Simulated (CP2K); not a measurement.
# C2H5GeN (SMILES C1=[N][GeH2][CH2]1): GFN1-xTB

What is the energy change on altering one bond length of C2H5GeN at GFN1-xTB? 

Program for the calculation: CP2K 2026.2.

9 further runs of the same task are left out: 5 that didn't finish, 4 set aside as unsound or not needed.

## 1. The system as given

The species is C2H5GeN (9 atoms), meant as a singlet with charge 0. As SMILES, `C1=[N][GeH2][CH2]1`. The coordinates come from a PBE0-D4/def2-TZVP relaxation.

Bond lengths: C1–N2 1.278 Å, N2–Ge3 1.910 Å, C1–C4 1.512 Å, Ge3–C4 1.983 Å, C1–H5 1.098 Å, Ge3–H6 1.538 Å, Ge3–H7 1.538 Å, C4–H8 1.092 Å, C4–H9 1.092 Å. Some angles: C1–N2–Ge3 89.9°, N2–C1–C4 114.8°, N2–Ge3–C4 74.4°, C1–C4–Ge3 80.9°, N2–C1–H5 121.7°, C4–C1–H5 123.5°, N2–Ge3–H6 115.0°, N2–Ge3–H7 115.0°, C4–Ge3–H6 118.6°, C4–Ge3–H7 118.6°.

## 2. The energy at GFN1-xTB

mol.inp reads:

```
&global
 project_name mol
 run_type ENERGY
 print_level MEDIUM
&end

&force_eval
 method Quickstep
 &dft
  charge 0
  multiplicity 1
  &qs
   method XTB
   eps_default 1.0E-10
   &xtb
    gfn_type 1
    check_atomic_charges F
   &end
  &end
  &poisson
   periodic NONE
   poisson_solver ANALYTIC
  &end
  &scf
   scf_guess ATOMIC
   eps_scf 1.0E-06
   max_scf 40
   &ot ON
    minimizer CG
    preconditioner FULL_SINGLE_INVERSE
   &end
   &outer_scf
    eps_scf 1.0E-06
    max_scf 10
   &end
  &end
  # extra output
  &print
   &moments
    periodic F
    reference COM
    max_moment 1
   &end
   &mo_cubes
    nlumo 3
    nhomo -1
    write_cube F
   &end
   &hirshfeld OFF
   &end
  &end
 &end
 &subsys
  # vacuum box
  &cell
   abc [angstrom] 13.5 13.2 13.6
   periodic NONE
  &end
  &coord
   C      6.535450     5.545500     5.838250
   N      7.758150     5.912700     5.771850
   Ge     7.626150     6.655800     7.526350
   C      5.836850     5.898100     7.131850
   H      6.046650     5.015700     5.009950
   H      7.778750     8.184300     7.597450
   H      8.498250     5.968200     8.590050
   H      5.001750     6.592600     7.020350
   H      5.506650     5.037500     7.717050
  &end
 &end
&end
```

The run is started by

```sh
$ OMP_NUM_THREADS=1 cp2k.psmp mol.inp > mol.out
```

Output:

```text
CP2K| version string:                                       CP2K version 2026.2
[...]
 GLOBAL| Method name                                                        CP2K
[...]
 GLOBAL| Run type                                                         ENERGY
[...]
                             - Atoms:                                          9
[...]
                             - Spherical basis functions:                     31
[...]
 Number of electrons:                                                         22
[...]
     1 OT CG       0.80E-01    0.0     0.25587516       -11.3292428408 -1.13E+01
[...]
    28 OT CG       0.56E-01    0.0     0.00000051       -11.7089586233 -1.35E-11
  *** SCF run converged in    28 steps ***
[...]
 TB_DIPOLE| Moment [Debye]         -1.42370595       0.12313849       1.30642233
 TB_DIPOLE| Derivative [a.u.]       0.00000000       0.00000000       0.00000000
[...]
 ENERGY| Total FORCE_EVAL ( QS ) energy [hartree]            -11.708958623344069
[...]
```

Wall time 0.48 s (1 thread of Arm Neoverse V2, shared host).

## 3. The distorted shape, same level

qs.inp reads:

```
&GLOBAL
  PROJECT_NAME qs
  RUN_TYPE ENERGY
  PRINT_LEVEL MEDIUM
&END GLOBAL

&FORCE_EVAL
  METHOD QS
  &DFT
    ! Quickstep
    &QS
      METHOD XTB
      EPS_DEFAULT 1.0E-10
      &XTB
        GFN_TYPE 1
        CHECK_ATOMIC_CHARGES F
      &END XTB
    &END QS
    ! cluster boundary conditions
    &POISSON
      PERIODIC NONE
      POISSON_SOLVER ANALYTIC
    &END POISSON
    ! self-consistent field
    &SCF
      SCF_GUESS ATOMIC
      EPS_SCF 1.0E-06
      MAX_SCF 40
      &OT
        MINIMIZER CG
        PRECONDITIONER FULL_SINGLE_INVERSE
      &END OT
      &OUTER_SCF
        EPS_SCF 1.0E-06
        MAX_SCF 10
      &END OUTER_SCF
    &END SCF
    &PRINT
      &MOMENTS
        PERIODIC F
        REFERENCE COM
        MAX_MOMENT 1
      &END MOMENTS
      &MO_CUBES
        NLUMO 3
        NHOMO -1
        WRITE_CUBE F
      &END MO_CUBES
      &HIRSHFELD OFF
      &END HIRSHFELD
    &END PRINT
  &END DFT
  &SUBSYS
    &CELL
      ABC 13.5 13.4 14
      PERIODIC NONE
    &END CELL
    &COORD
      C      6.535450     5.777959     6.245340
      N      7.758150     6.145159     6.178940
      Ge     7.626150     6.888259     7.933440
      C      5.836850     6.130559     7.538940
      H      5.802233     4.983241     5.002860
      H      7.778750     8.416759     8.004540
      H      8.498250     6.200659     8.997140
      H      5.001750     6.825059     7.427440
      H      5.506650     5.269959     8.124140
    &END COORD
  &END SUBSYS
&END FORCE_EVAL
```

The run is started by

```sh
$ OMP_NUM_THREADS=1 cp2k.psmp -i qs.inp > qs.out 2>&1
```

Output:

```text
CP2K| version string:                                       CP2K version 2026.2
[...]
 GLOBAL| Method name                                                        CP2K
[...]
 GLOBAL| Run type                                                         ENERGY
[...]
                             - Atoms:                                          9
[...]
                             - Spherical basis functions:                     31
[...]
 Number of electrons:                                                         22
[...]
     1 OT CG       0.80E-01    0.0     0.25751706       -11.2589397670 -1.13E+01
[...]
    28 OT CG       0.53E-01    0.0     0.00000071       -11.6390950241 -1.25E-11
  *** SCF run converged in    28 steps ***
[...]
 TB_DIPOLE| Moment [Debye]         -1.11334391       0.49717151       1.91643570
 TB_DIPOLE| Derivative [a.u.]       0.00000000       0.00000000       0.00000000
[...]
 ENERGY| Total FORCE_EVAL ( QS ) energy [hartree]            -11.639095024051835
[...]
```

Wall time 0.46 s (1 thread of Arm Neoverse V2, shared host).

## 4. What came out

Level: GFN1-xTB.

| quantity | value |
| --- | --- |
| first shape: total energy | -11.70896 Eh |
| first shape: dipole moment (from atomic charges alone) | 1.94 D |
| first shape: HOMO energy | -11.01 eV |
| first shape: dispersion energy | -6.85 kJ/mol |
| distorted shape: total energy | -11.63910 Eh |
| distorted shape: dipole moment (from atomic charges alone) | 2.27 D |
| distorted shape: HOMO energy | -11.03 eV |
| distorted shape: dispersion energy | -7.53 kJ/mol |
| energy change with the C1–H5 bond stretched from 1.098 to 1.647 Å | 1.901 eV |

**Reading.** One bond (distorted shape) is far stretched, which a spin-restricted single reference describes badly. With the C1–H5 bond stretched from 1.098 to 1.647 Å the energy rises by 1.90 eV (183 kJ/mol). The first shape isn't relaxed at this level, so the change isn't measured from a minimum. A restricted reference can't describe the breaking bond well at this length. The dipole (first shape) comes from point charges on the atoms alone, without atomic dipoles, so it is partial. The dipole (distorted shape) comes from point charges on the atoms alone, without atomic dipoles, so it is partial.
